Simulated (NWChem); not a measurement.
|  | SMILES | formula | geometry optimised at |
|---|---|---|---|
| A | FSF | SF2 | PBE0/def2-SVP |
| B | BrB(Br)Br | BBr3 | PBE0/def2-SVP |
| C | OCCO | C2H6O2 | PBE0/def2-SVP |
| D | Br | HBr | PBE0/def2-SVP |

**Question.** Rank by dipole moment, lowest first, as NWChem gives it at B3LYP/def2-TZVPD. Flexible species stand in one conformer each, which need not be the lowest.

**Answer.** B (0.00 D), D (0.84 D), A (1.12 D), C (2.57 D)
